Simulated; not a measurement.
This script for vertical spin-state energies of CH7AlGe, SMILES [CH3][AlH][GeH3] with the program's Python interface holds a mistake.

Script `spin.py`:
```python
# -*- coding: utf-8 -*-
"""Vertical spin-state energies of CH7AlGe."""

import dft as az

params = {
    "basis_set": "cc-pVDZ",
    "functional": "b3lyp",
}

geometry_ang = [
    ("C", (-1.2588, 1.1527, -0.7317)),
    ("Al", (0.2481, -0.0385, -0.8489)),
    ("Ge", (1.0393, -1.1244, 1.1604)),
    ("H", (-0.993, 2.0486, -0.0639)),
    ("H", (-1.5314, 1.5873, -1.772)),
    ("H", (-2.1883, 0.6617, -0.3574)),
    ("H", (0.9894, -0.3077, -2.2473)),
    ("H", (1.0189, -2.6469, 0.9985)),
    ("H", (0.2093, -0.6673, 2.4232)),
]
ch7alge = az.Crystal.molecule()
for symbol, xyz in geometry_ang:
    ch7alge = ch7alge.atom(symbol, xyz)

base = ch7alge.calculation()
base = base.basis(gaussian=params["basis_set"])
base = base.functional(params["functional"])
found = {}
for unpaired in [0, 2]:
    r = base.spin("collinear", total=unpaired).run().report
    s = unpaired / 2
    found[unpaired] = r["free_energy_ev"]
    print(f"2S+1 = {unpaired + 1}: E = {found[unpaired]:.5f} eV, <S^2> = {abs(r['mean_field']['state']['spin_squared']):.3f} (pure state {s * (s + 1):.2f})")
lowest = min(found, key=found.get)
for unpaired, e in found.items():
    print(f"multiplicity {unpaired + 1}: {23.060548 * (e - found[lowest]):.1f} kcal/mol above the lowest")
```

```console
$ python spin.py
Traceback (most recent call last):
  File "spin.py", line 31, in <module>
    r = base.spin("collinear", total=unpaired).run().report
        ~~~~~~~~~~~~~~~~~~~~~~~~~~~~~~~~~~~~~~~~~~^^
  ...
dft.GaussianBasisError: a molecule whose nuclei and cores have a total charge of 57 cannot have a net charge of 0 together with 0 unpaired electrons
```
(Library frames cut from the traceback.)

Find the fault and give the corrected script.

The fault: an atom is missing. The change:

```diff
--- before
+++ after
@@ -20,2 +20,3 @@
     ("H", (0.2093, -0.6673, 2.4232)),
+    ("H", (2.5496, -0.7167, 1.4421)),
 ]
```

After the fix:

```console
$ python spin.py
2S+1 = 1: E = -64267.02123 eV, <S^2> = 0.000 (pure state 0.00)
2S+1 = 3: E = -64263.17170 eV, <S^2> = 2.003 (pure state 2.00)
multiplicity 1: 0.0 kcal/mol above the lowest
multiplicity 3: 88.8 kcal/mol above the lowest
```

Total energies depend on the basis set; only differences at equal settings carry meaning. The geometry is a force-field or estimated start, not a minimum of this method, and the basis set is short of its limit. All parts are taken at fixed geometry, without zero-point energy. b3lyp holds the VWN-RPA fit, as in Gaussian; the form of ORCA and Turbomole is b3lyp5. Run time: 19 s on 1 thread of Arm Neoverse V1, on a shared host, peak memory 0.33 GiB.
